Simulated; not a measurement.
# Si8HW4C12 interface cell: levels of theory, part 2 of 3

Aim: for Si8HW4C12 interface cell, compare levels of theory; the runs are relaxing the atoms and single point.

DFT PBE, scalar-relativistic, plane waves, PAW, and further levels as typed in the inputs. Earlier steps stand in the parts before.

**3. Single point: mesh 24×24×1**

It takes the final geometry of step 2.

input.yaml reads:

```yaml
crystal:
  lattice:
    - [3.081, 0.0, 0.0]
    - [-1.5405, 2.6682242691, 0.0]
    - [0.0, 0.0, 43.2690625]
  atoms:
    - { symbol: H, position: [0.0, 0.0, 0.1402209552] }
    - { symbol: C, position: [0.0, 0.0, 0.1657639655] }
    - { symbol: Si, position: [0.3333333333, 0.6666666667, 0.1797529214] }
    - { symbol: C, position: [0.3333333333, 0.6666666667, 0.2236692772] }
    - { symbol: Si, position: [0.0, 0.0, 0.2383903913] }
    - { symbol: C, position: [0.0, 0.0, 0.2821673237] }
    - { symbol: Si, position: [0.6666666667, 0.3333333333, 0.2969751871] }
    - { symbol: C, position: [0.6666666667, 0.3333333333, 0.3409050247] }
    - { symbol: Si, position: [0.0, 0.0, 0.3555657632] }
    - { symbol: C, position: [0.0, 0.0, 0.3993532306] }
    - { symbol: Si, position: [0.3333333333, 0.6666666667, 0.4141656728] }
    - { symbol: C, position: [0.3333333333, 0.6666666667, 0.4580917134] }
    - { symbol: Si, position: [0.0, 0.0, 0.4727602487] }
    - { symbol: C, position: [0.0, 0.0, 0.5165454471] }
    - { symbol: Si, position: [0.6666666667, 0.3333333333, 0.5313699227] }
    - { symbol: C, position: [0.6666666667, 0.3333333333, 0.5752886715] }
    - { symbol: Si, position: [0.0, 0.0, 0.5899545455] }
    - { symbol: C, position: [0.0, 0.0, 0.6332290218] }
    - { symbol: W, position: [0.3333333333, 0.6666666667, 0.6594125206] }
    - { symbol: C, position: [0.0, 0.0, 0.6939822995] }
    - { symbol: W, position: [0.3333333333, 0.6666666667, 0.7246320769] }
    - { symbol: C, position: [0.0, 0.0, 0.7576971645] }
    - { symbol: W, position: [0.3333333333, 0.6666666667, 0.7895632016] }
    - { symbol: C, position: [0.0, 0.0, 0.8227878877] }
    - { symbol: W, position: [0.3333333333, 0.6666666667, 0.8532249042] }
scf:
  occupations: { method: gaussian, width: 0.05 }
output:
  forces: true
  stress: false
  eigenvalues: true
kpoints:
  mp_grid: { grid: [24, 24, 1] }
hamiltonian:
  xc: pbe
efield:
  axis: 3
  dipole_correction: true
```

The run is started by

```console
dft run input.yaml --threads 4 --pin off --max-ram 14336MiB --backend cpu --events-out ev --progress --plain --runs-dir out
```

The program printed, cut to the lines that bear on the results:

```text
Warning: RAYON_NUM_THREADS=4 ignored (pool sized by the plan → 4); use --threads N
[...]
[... 6 set-up lines as earlier in the session ...]
[...]
Crystal: 25 atoms, lattice volume = 355.706 Å³
[...]
WARN: efield: at this solve's end the planar-averaged density reaches 1.02e-3 e/Å³ inside the ramp window [0.9236, 0.0698] (bound 1e-5 e/Å³); the window's nearer edge stands 3.05 Å from this solve's nearest atom along the axis. Its work functions, free energy, forces, stress, dipole, [...]
Vacuum region:   at the solve's end the planar-averaged density reaches 1.02e-3 e/Å³ inside the ramp window [0.9236, 0.0698] (bound 1e-5 e/Å³)
[...]
--- Forces (eV/Å), atoms counted from 1 ---
  atom   1  H      0.00000000    -0.00000000     0.00213269
  atom   2  C     -0.00000000     0.00000000     0.00248548
  atom   3  Si     0.00000000    -0.00000000     0.00018229
  atom   4  C      0.00000000    -0.00000000     0.00199083
  atom   5  Si    -0.00000000     0.00000000     0.00183981
  atom   6  C      0.00000000    -0.00000000    -0.00449797
  atom   7  Si    -0.00000000     0.00000000     0.00548075
  atom   8  C      0.00000000     0.00000000    -0.00169863
[...]
--- Band table (eV; the first three rows and the last of 61) ---
[...]
```

It took 49 s on 4 threads of Intel Xeon 6975P-C (Granite Rapids), shared host; peak memory 1.9 GiB.

**4. Single point: LDA, mesh 21×21×1**

It takes the final geometry of step 2.

Edit input.yaml of step 3 so:

```diff
@@ -38,5 +38,5 @@
 kpoints:
-  mp_grid: { grid: [24, 24, 1] }
+  mp_grid: { grid: [21, 21, 1] }
 hamiltonian:
-  xc: pbe
+  xc: lda
 efield:
```

The run is started by

```console
dft run input.yaml --threads 4 --pin off --max-ram 14336MiB --backend cpu --events-out ev --progress --plain --runs-dir out
```

The program printed, cut to the lines that bear on the results:

```text
Warning: RAYON_NUM_THREADS=4 ignored (pool sized by the plan → 4); use --threads N
[...]
[... 5 set-up lines as earlier in the session ...]
Functional definition: SPW92
[...]
Crystal: 25 atoms, lattice volume = 355.706 Å³
Basis set: ecut = 420 eV, 6925 PW (Γ)
[...]
WARN: efield: at this solve's end the planar-averaged density reaches 1.01e-3 e/Å³ inside the ramp window [0.9236, 0.0698] (bound 1e-5 e/Å³); the window's nearer edge stands 3.05 Å from this solve's nearest atom along the axis. Its work functions, free energy, forces, stress, dipole, [...]
Vacuum region:   at the solve's end the planar-averaged density reaches 1.01e-3 e/Å³ inside the ramp window [0.9236, 0.0698] (bound 1e-5 e/Å³)
[...]
--- Forces (eV/Å), atoms counted from 1 ---
  atom   1  H     -0.00000000    -0.00000000    -0.06424585
  atom   2  C      0.00000000     0.00000000     0.41286497
  atom   3  Si     0.00000000    -0.00000000     0.03839630
  atom   4  C      0.00000000    -0.00000000     0.01326715
  atom   5  Si    -0.00000000     0.00000000    -0.00346946
  atom   6  C      0.00000000    -0.00000000     0.00145559
  atom   7  Si    -0.00000000     0.00000000    -0.00979664
  atom   8  C      0.00000000     0.00000000     0.00921797
[...]
--- Band table (eV; the first three rows and the last of 48) ---
[...]
```

It took 34 s on 4 threads of Intel Xeon 6975P-C (Granite Rapids), shared host; peak memory 1.7 GiB.

**5. Single point: r2SCAN**

It takes the final geometry of step 2.

Edit input.yaml of step 4 so:

```diff
@@ -37,2 +37,6 @@
   eigenvalues: true
+  write_density: true
+  write_potential: true
+  elf: true
+  volumetric_format: npy
 kpoints:
@@ -40,3 +44,3 @@
 hamiltonian:
-  xc: lda
+  xc: r2scan
 efield:
```

The run is started by

```console
dft run input.yaml --threads 4 --pin off --max-ram 14336MiB --backend cpu --events-out ev --progress --plain --runs-dir out
```

The program printed:

```text
Warning: RAYON_NUM_THREADS=4 ignored (pool sized by the plan → 4); use --threads N
[... 2 set-up lines as earlier in the session ...]
Pseudopotential: H, paw, valence charge 1, recommended cutoff 500 eV (meta_gga), H.paw
Pseudopotential: C, paw, valence charge 4, recommended cutoff 500 eV (meta_gga), C.paw
Pseudopotential: Si, paw, valence charge 4, recommended cutoff 500 eV (meta_gga), Si.paw
Pseudopotential: W, paw, valence charge 14, recommended cutoff 500 eV (meta_gga), W.paw
Functional definition: r2SCAN
  parameter k0 = 0.174
  parameter k1 = 0.065
  parameter a1 = 4.9479
  exchange = r2scan_x(k0 = k0, k1 = k1, a1 = a1)
  correlation = r2scan_c
Crystal: 25 atoms, lattice volume = 355.706 Å³
Basis set: ecut = 500 eV, 9121 PW (Γ), exchange–correlation on 96×96×1280 points (64 copies of the dense FFT grid, shifted against one another)
Bands: 94, of which v1, the nominal top of the filled ones, is band 69 counted from 1 (68 counted from 0)
[... 2 set-up lines as earlier in the session ...]
k-points: 48 of 441 (time reversal used)
[... 5 set-up lines as earlier in the session ...]
PAW frozen core: C, regenerated for the run's functional (the file was generated under x = pbe(κ = 0.804, μ = 0.2195149727645171), c = pbe(β = 0.06672455060314922))
PAW frozen core: Si, regenerated for the run's functional (the file was generated under x = pbe(κ = 0.804, μ = 0.2195149727645171), c = pbe(β = 0.06672455060314922))
PAW frozen core: W, regenerated for the run's functional (the file was generated under x = pbe(κ = 0.804, μ = 0.2195149727645171), c = pbe(β = 0.06672455060314922))
PAW one-centre angular grid: H, 302 points (default); XC on 160 Gauss nodes
PAW one-centre angular grid: C, 302 points (default); XC on 239 of its mesh's 2573 points in the sphere
PAW one-centre angular grid: Si, 302 points (default); XC on 160 Gauss nodes
PAW one-centre angular grid: W, 590 points (default); XC on 160 Gauss nodes
[... 2 set-up lines as earlier in the session ...]
Functional: x = r2scan, c = r2scan; τ floored in thin density (d = 2e-4 eV/Å³)
SCF iter   1: F=—  HF=-49739.076561 eV  |F-HF|=—  |Δ(HF+E_count)|=         —  Δρ=8.91e-3  dr2=2.77e0  dr2_τ=2.10e0  ethr=1.77e-3  p=-0.085 e·Å  D=-4.31e-2 V/Å  ΔV_dip=1.87 eV  dr2_dipole=3.91e-1  V_vac-E_F(+/−)=5.25/3.39 eV  ⟨swp⟩=7.4  Hψ=22587  notcnv=0  defer=399
efield: sawtooth ramp at fractional position 0.9467 (placed from the atoms, in the widest stretch of the axis that holds none; the zero of the levels goes with the place), width 0.1000; the density the first Hamiltonian is built on has a dipole p = -0.085 e·Å; the dipole correction subtracts the counter field D = -4.31e-2 V/Å, which shifts the + side's vacuum level by +1.87 eV against the − side's; the planar-averaged density in the ramp window peaks in size at 9.9e-4 e/Å³
preconditioner: auto → LDOS  [metal: Δε(μ)=0.004 eV  Ē_g=10.438 eV  σ=0.050 eV  W_gap=0.05  n_scr=32 (ndim 8)  ℏωp=20.2 eV  f_vac=0.230  D(μ)=6.05/eV (n_scr^D=24)  β→1.0]
SCF iter   2: F=—  HF=-49739.867892 eV  |F-HF|=—  |Δ(HF+E_count)|=   7.91e-1  Δρ=8.14e-3  dr2=2.72e0  dr2_τ=2.02e-2  ethr=1.77e-3  p=0.022 e·Å  D=1.14e-2 V/Å  ΔV_dip=-0.49 eV  dr2_dipole=3.59e0  V_vac-E_F(+/−)=5.02/5.53 eV  ⟨swp⟩=2.6  Hψ=6526  notcnv=0  defer=919
SCF iter   3: F=—  HF=-49739.603474 eV  |F-HF|=—  |Δ(HF+E_count)|=   2.64e-1  Δρ=4.12e-3  dr2=4.86e-1  dr2_τ=2.07e-3  ethr=1.77e-3  p=-0.028 e·Å  D=-1.44e-2 V/Å  ΔV_dip=0.62 eV  dr2_dipole=1.71e-1  V_vac-E_F(+/−)=5.10/4.50 eV  ⟨swp⟩=2.0  Hψ=4996  notcnv=0  defer=920
SCF iter   4: F=—  HF=-49742.272797 eV  |F-HF|=—  |Δ(HF+E_count)|=    2.67e0  Δρ=3.16e-2  dr2=4.33e2  dr2_τ=3.38e-1  ethr=3.54e-4  p=0.089 e·Å  D=4.53e-2 V/Å  ΔV_dip=-1.96 eV  dr2_dipole=7.14e2  V_vac-E_F(+/−)=4.01/5.99 eV  ⟨swp⟩=2.5  Hψ=6403  notcnv=0  defer=949  recentre
SCF iter   5: F=—  HF=-49739.554749 eV  |F-HF|=—  |Δ(HF+E_count)|=    2.72e0  Δρ=1.72e-3  dr2=3.19e-2  dr2_τ=9.95e-4  ethr=3.54e-4  p=-0.056 e·Å  D=-2.84e-2 V/Å  ΔV_dip=1.23 eV  dr2_dipole=1.50e-2  V_vac-E_F(+/−)=5.13/3.92 eV  ⟨swp⟩=2.4  Hψ=6305  notcnv=0  defer=878
SCF iter   6: F=—  HF=-49739.549269 eV  |F-HF|=—  |Δ(HF+E_count)|=   5.48e-3  Δρ=9.98e-4  dr2=9.79e-3  dr2_τ=3.87e-4  ethr=2.33e-5  p=-0.077 e·Å  D=-3.93e-2 V/Å  ΔV_dip=1.70 eV  dr2_dipole=5.33e-3  V_vac-E_F(+/−)=5.17/3.49 eV  ⟨swp⟩=2.2  Hψ=6801  notcnv=0  defer=898
SCF iter   7: F=—  HF=-49739.549306 eV  |F-HF|=—  |Δ(HF+E_count)|=   3.71e-5  Δρ=4.90e-4  dr2=3.56e-3  dr2_τ=3.77e-5  ethr=7.15e-6  p=-0.074 e·Å  D=-3.75e-2 V/Å  ΔV_dip=1.62 eV  dr2_dipole=4.14e-3  V_vac-E_F(+/−)=5.17/3.57 eV  ⟨swp⟩=2.0  Hψ=5221  notcnv=0  defer=898
SCF iter   8: F=—  HF=-49739.549224 eV  |F-HF|=—  |Δ(HF+E_count)|=   8.16e-5  Δρ=2.22e-4  dr2=2.23e-3  dr2_τ=1.00e-5  ethr=2.60e-6  p=-0.077 e·Å  D=-3.93e-2 V/Å  ΔV_dip=1.70 eV  dr2_dipole=3.05e-3  V_vac-E_F(+/−)=5.19/3.51 eV  ⟨swp⟩=2.1  Hψ=5018  notcnv=0  defer=898
SCF iter   9: F=—  HF=-49739.549238 eV  |F-HF|=—  |Δ(HF+E_count)|=   1.39e-5  Δρ=1.06e-4  dr2=1.94e-3  dr2_τ=2.46e-6  ethr=1.63e-6  p=-0.077 e·Å  D=-3.91e-2 V/Å  ΔV_dip=1.69 eV  dr2_dipole=3.13e-3  V_vac-E_F(+/−)=5.19/3.52 eV  ⟨swp⟩=2.0  Hψ=4203  notcnv=0  defer=898
SCF iter  10: F=—  HF=-49739.549271 eV  |F-HF|=—  |Δ(HF+E_count)|=   3.31e-5  Δρ=8.70e-5  dr2=1.92e-3  dr2_τ=1.76e-6  ethr=1.42e-6  p=-0.077 e·Å  D=-3.90e-2 V/Å  ΔV_dip=1.69 eV  dr2_dipole=3.10e-3  V_vac-E_F(+/−)=5.20/3.53 eV  ⟨swp⟩=1.1  Hψ=3566  notcnv=0  defer=898
SCF iter  11: F=—  HF=-49739.549247 eV  |F-HF|=—  |Δ(HF+E_count)|=   2.44e-5  Δρ=7.55e-5  dr2=1.89e-3  dr2_τ=1.47e-6  ethr=1.40e-6  p=-0.077 e·Å  D=-3.92e-2 V/Å  ΔV_dip=1.70 eV  dr2_dipole=2.96e-3  V_vac-E_F(+/−)=5.20/3.52 eV  ⟨swp⟩=1.1  Hψ=3589  notcnv=0  defer=898
SCF iter  12: F=—  HF=-49739.548938 eV  |F-HF|=—  |Δ(HF+E_count)|=   3.09e-4  Δρ=2.99e-4  dr2=2.41e-3  dr2_τ=7.30e-6  ethr=1.38e-6  p=-0.090 e·Å  D=-4.59e-2 V/Å  ΔV_dip=1.99 eV  dr2_dipole=1.13e-5  V_vac-E_F(+/−)=5.22/3.25 eV  ⟨swp⟩=2.2  Hψ=5602  notcnv=0  defer=898
SCF iter  13: F=—  HF=-49739.548669 eV  |F-HF|=—  |Δ(HF+E_count)|=   2.69e-4  Δρ=1.86e-4  dr2=4.90e-4  dr2_τ=2.56e-6  ethr=1.38e-6  p=-0.089 e·Å  D=-4.51e-2 V/Å  ΔV_dip=1.95 eV  dr2_dipole=4.73e-5  V_vac-E_F(+/−)=5.21/3.28 eV  ⟨swp⟩=1.7  Hψ=5410  notcnv=0  defer=882
SCF iter  14: F=—  HF=-49739.548661 eV  |F-HF|=—  |Δ(HF+E_count)|=   8.20e-6  Δρ=9.41e-5  dr2=1.29e-4  dr2_τ=9.28e-7  ethr=3.58e-7  p=-0.088 e·Å  D=-4.49e-2 V/Å  ΔV_dip=1.94 eV  dr2_dipole=3.64e-5  V_vac-E_F(+/−)=5.21/3.28 eV  ⟨swp⟩=2.0  Hψ=4818  notcnv=0  defer=882
SCF iter  15: F=—  HF=-49739.548650 eV  |F-HF|=—  |Δ(HF+E_count)|=   1.08e-5  Δρ=5.40e-5  dr2=3.15e-5  dr2_τ=2.62e-7  ethr=9.42e-8  p=-0.089 e·Å  D=-4.54e-2 V/Å  ΔV_dip=1.97 eV  dr2_dipole=6.44e-7  V_vac-E_F(+/−)=5.20/3.26 eV  ⟨swp⟩=2.2  Hψ=5168  notcnv=0  defer=882
SCF iter  16: F=—  HF=-49739.548514 eV  |F-HF|=—  |Δ(HF+E_count)|=   1.36e-4  Δρ=2.81e-5  dr2=1.29e-5  dr2_τ=7.11e-8  ethr=2.30e-8  p=-0.089 e·Å  D=-4.53e-2 V/Å  ΔV_dip=1.96 eV  dr2_dipole=2.63e-7  V_vac-E_F(+/−)=5.20/3.26 eV  ⟨swp⟩=2.6  Hψ=5650  notcnv=0  defer=882
SCF iter  17: F=—  HF=-49739.548514 eV  |F-HF|=—  |Δ(HF+E_count)|=   1.69e-9  Δρ=1.56e-5  dr2=5.20e-6  dr2_τ=3.47e-8  ethr=9.44e-9  p=-0.089 e·Å  D=-4.52e-2 V/Å  ΔV_dip=1.96 eV  dr2_dipole=6.18e-9  V_vac-E_F(+/−)=5.20/3.27 eV  ⟨swp⟩=2.0  Hψ=4985  notcnv=0  defer=882
SCF iter  18: F=—  HF=-49739.548514 eV  |F-HF|=—  |Δ(HF+E_count)|=   2.25e-7  Δρ=9.31e-6  dr2=1.31e-6  dr2_τ=8.64e-9  ethr=3.79e-9  p=-0.089 e·Å  D=-4.53e-2 V/Å  ΔV_dip=1.96 eV  dr2_dipole=1.40e-7  V_vac-E_F(+/−)=5.20/3.26 eV  ⟨swp⟩=2.0  Hψ=4990  notcnv=0  defer=882
SCF iter  19: F=—  HF=-49739.548514 eV  |F-HF|=—  |Δ(HF+E_count)|=   1.94e-8  Δρ=5.29e-6  dr2=2.51e-7  dr2_τ=3.59e-9  ethr=9.60e-10  p=-0.089 e·Å  D=-4.53e-2 V/Å  ΔV_dip=1.96 eV  dr2_dipole=1.45e-9  V_vac-E_F(+/−)=5.20/3.26 eV  ⟨swp⟩=2.0  Hψ=4962  notcnv=0  defer=882
SCF iter  20: F=-49739.548514 eV  HF=-49739.548514 eV  |F-HF|=2.07e-8  |Δ(HF+E_count)|=   1.41e-8  Δρ=2.83e-6  dr2=4.89e-8  dr2_τ=8.77e-10  ethr=7.30e-11  p=-0.089 e·Å  D=-4.53e-2 V/Å  ΔV_dip=1.96 eV  dr2_dipole=7.69e-9  V_vac-E_F(+/−)=5.20/3.26 eV  ⟨swp⟩=23.2  Hψ=46367  notcnv=0
WARN: efield: at this solve's end the planar-averaged density reaches 1.17e-3 e/Å³ inside the ramp window [0.9236, 0.0698] (bound 1e-5 e/Å³); the window's nearer edge stands 3.05 Å from this solve's nearest atom along the axis. Its work functions, free energy, forces, stress, dipole, levels and responses can be off, and this figure does not tell by how much. The cell may have no vacuum along `efield.axis`. A short vacuum, a low `basis.ecutwfc` or `basis.ecutrho_ratio` and negative occupations (`scf.occupations.method`) can put density there. See the manual's quickstart, § The vacuum guard
SCF 1 converged in 20 iterations: F = -49739.548514 eV  dr2 = 4.89e-8
WARN: The output density's exchange-correlation potential varies sharply where the density is thin. Do not read a vacuum level from v_tot or v_xc, or from such a field of the output density. On a cell that repeats whose density bears no net charge and no dipole along the vacuum's axis use v_es (v_loc + v_h of the components); under efield.dipole_correction with no amplitude use v_es + v_field, which holds any external_charges[].barrier, or the levels of the report's work_function block, which leave it out; under a non-zero efield.amplitude the vacuum is tilted and has no level; on a cell that repeats and bears such a dipole with no correction it is tilted too, and efield.dipole_correction with no amplitude gives each side of its ramp a level where efield: is served; in a cell that repeats whose density bears a net charge (total_charge, or a fill off its count) it is curved and has none; of a slab under crystal.periodic whose density bears no net charge use v_es, which has a level on each side, short of where the two are joined; of another it falls or rises all the way out and has none; of a slab beside external_charges read slab_vacuum_level instead, which it has where they leave it neutral. The grid or the basis barely resolves most such structure, and the values can differ between equally converged runs; as a rule a tighter scf.convergence.dr2_threshold does not remove it. Where the density itself ripples (under the LDA too) a higher basis.ecutwfc lessens it. The files hold the spikes' plane waves up to the density's cutoff. Files: v_tot_of_output_density and the like, and their columns of v_z.tsv (output.write_potential); v_xc_of_output_density and the like, and their columns of v_comp_z.tsv (output.write_potential_components). Measured: with its Gaussian average of σ = 0.25 Å subtracted twice, the exchange-correlation potential is over 0.1 eV at 2481 of the grid points where the equally averaged density (valence and model cores) is under 1e-3 e/Å³, and 1.01 eV at the most among them, at an averaged density of 9.6e-8 e/Å³. The input density's (outcome.potential() and, of a run that writes arrays, v_tot and v_xc) is over 0.1 eV, so measured, at 1282 points of its own thin density, 0.815 eV at the most. See output.write_potential in the manual, Limitations
SCF converged after 20 iterations
Free energy (F): -49739.548514 eV
Harris-Foulkes:  -49739.548514 eV  (|F-HF|=2.07e-8)
Internal energy: -49739.543708 eV  (E = F + TS)
E sigma→0 (E₀):  -49739.546111 eV
Entropy (-TS):   -0.004806 eV (-0.192 meV/atom)
Fermi energy:    8.309084 eV
Dipole field:    D = -0.045390 V/Å  (p = -0.089226 e·Å, saw-weighted, corrected)
Work function:   Φ+ = 5.2025 eV (in doubt: plateau slope 1.7e-1 eV/Å)   Φ− = 3.2609 eV
Levels:          The Fermi level and band energies are counted from a zero that moves with the ramp; work functions are not
Vacuum region:   at the solve's end the planar-averaged density reaches 1.17e-3 e/Å³ inside the ramp window [0.9236, 0.0698] (bound 1e-5 e/Å³)
--- Per-component energies (eV) ---
  E_band       = -1069.109697
  E_kinetic    = 3234.940052
  E_local      = -129551.815013  (includes V_loc(G=0)·N_el)
  E_nonlocal   = 508.938158
  E_hartree    = 63742.247116
  E_xc         = -1996.516558
  E_vxc        = -2249.156410  (∫ρ·V_xc dr)
  E_paw        = -39734.488728  (= ΣΔE_a)
  E_vpaw       = -628.241426  (= ΣTr[D̂ρ^β])
  E_aug_tail   = -0.000574  (compensation charges beyond the density's cutoff)
  E_vtau       = 111.669824  (kinetic-family band-sum trace: ∫τ·v_τ [+ j·A + Jᵃ·Aᵃ] dr)
  E_efield     = 0.002025  (sawtooth field / dipole correction)
  E_vefield    = 20.151728  (∫n·V_field dr)
  E_ewald      = 54060.410357
  E_core_change = -3.260544  (= ΣΔE_core)
  E_smearing   = -0.004806  (= −TS)
  E_closure    = -0.000000  (closes the sum)
  Σ components = -49739.548514   (vs F -49739.548514, Δ=0.00e0)
--- Forces (eV/Å), atoms counted from 1 ---
  atom   1  H      0.00000000    -0.00000000     0.19908758
  atom   2  C     -0.00000000     0.00000000     0.03988156
  atom   3  Si     0.00000000    -0.00000000    -0.05515194
  atom   4  C      0.00000000    -0.00000000     0.01763014
  atom   5  Si    -0.00000000     0.00000000    -0.00902130
  atom   6  C      0.00000000    -0.00000000    -0.00076298
  atom   7  Si    -0.00000000     0.00000000    -0.00510116
  atom   8  C      0.00000000     0.00000000     0.00983926
  atom   9  Si     0.00000000    -0.00000000    -0.00416184
  atom  10  C     -0.00000000     0.00000000     0.00378357
  atom  11  Si     0.00000000    -0.00000000    -0.01170345
  atom  12  C      0.00000000    -0.00000000     0.01745551
  atom  13  Si    -0.00000000     0.00000000    -0.01158980
  atom  14  C      0.00000000    -0.00000000     0.00780188
  atom  15  Si    -0.00000000     0.00000000    -0.02076639
  atom  16  C     -0.00000000     0.00000000     0.03032283
  atom  17  Si     0.00000000    -0.00000000    -0.02372851
  atom  18  C      0.00000000    -0.00000000     0.07533745
  atom  19  W      0.00000000    -0.00000000    -0.11921533
  atom  20  C      0.00000000    -0.00000000     0.10782664
  atom  21  W      0.00000000    -0.00000000    -0.06397944
  atom  22  C      0.00000000    -0.00000000     0.03939777
  atom  23  W      0.00000000    -0.00000000    -0.05147292
  atom  24  C      0.00000000    -0.00000000     0.02874833
  atom  25  W      0.00000000    -0.00000000    -0.20052463
  max |Σ_I F_I| component: 6.72e-5 eV/Å
--- Band table (eV; the first three rows and the last of 48) ---
  k-point 0: bands = ["-67.9540", "-67.7875", "-67.6978", "-67.5893", "-31.8457", "-31.5097", "-31.3005", "-31.3005", "-31.2527", "-31.1457", "-31.1457", "-31.0702", "-30.9720", "-30.9720", "-30.9473", "-30.9473", "-8.5299", "-8.2891", "-7.9847", "-7.5808", "-7.0527", "-6.4860", "-6.0522", "-5.8284", "-5.3327", "-5.0878", "-4.0629", "-2.8164", "-1.0864", "-0.4295", "0.2560", "0.9037", "1.5374", "2.4006", "3.2026", "3.8424", "4.3285", "4.7203", "4.7203", "5.0172", "5.0300", "5.0300", "5.4756", "5.4756", "5.9464", "5.9464", "6.1854", "6.4277", "6.4277", "6.5897", "6.5897", "6.7398", "6.7398", "6.9330", "6.9330", "7.1423", "7.1925", "7.1925", "7.3942", "7.3942", "7.5405", "7.5405", "7.6108", "7.7210", "7.7210", "7.9939", "7.9939", "8.4682", "8.4682", "8.9218", "9.2660", "9.5850", "9.5850", "10.6034", "10.8834", "10.8834", "11.3662", "12.0320", "12.7851", "12.7927", "12.7927", "13.1033", "13.3966", "13.5986", "13.6249", "13.6249", "13.6686", "13.8617", "14.0823", "14.1056", "14.1056", "14.2709", "14.2709", "14.4411"]
[... 3 lines left out ...]
```

It took 91 s on 4 threads of Intel Xeon 6975P-C (Granite Rapids), shared host; peak memory 2.6 GiB.

Density in a lattice plane of the grid's cell (edges 3.08 and 43.27 Å, at 0.000 of the third edge), which holds H and C and Si.

Ten even steps from '0' (0.00 e/Å³) to '9' (1.79 e/Å³):
```
000000
000000
113531
222322
862126
962126
432323
111011
000100
631013
111211
972127
022222
332123
211011
000100
941014
000000
000000
000000
```
Columns run along the first of these edges and rows up along the second, over one cell in 6 and 20 even steps from the bottom left corner. Atoms in the plane (fractional): H at (0.00, 0.14), C at (0.00, 0.17), Si at (0.00, 0.24), C at (0.00, 0.28), Si at (0.00, 0.36), C at (0.00, 0.40), Si at (0.00, 0.47), C at (0.00, 0.52), Si at (0.00, 0.59), C at (0.00, 0.63), C at (0.00, 0.69), C at (0.00, 0.76), C at (0.00, 0.82).

ELF in the same plane.

Ten even steps from '0' (0.00) to '9' (0.95):
```
000000
541114
432323
542224
375157
275157
662126
333233
012421
984048
146664
077377
248784
676267
543234
002420
983038
210001
000000
000000
```
Columns run along the first of these edges and rows up along the second, over one cell in 6 and 20 even steps from the bottom left corner. Atoms in the plane (fractional): H at (0.00, 0.14), C at (0.00, 0.17), Si at (0.00, 0.24), C at (0.00, 0.28), Si at (0.00, 0.36), C at (0.00, 0.40), Si at (0.00, 0.47), C at (0.00, 0.52), Si at (0.00, 0.59), C at (0.00, 0.63), C at (0.00, 0.69), C at (0.00, 0.76), C at (0.00, 0.82).

Both are smooth fields of the valence electrons: close to the nuclei they are not physical.

The highest ELF values outside the cores: 1.00 at H; 0.94 on the C–Si line, 0.9 Å from C; 0.93 on the Si–C line, 0.9 Å from Si.

(Part 2 of 3 ends here.)
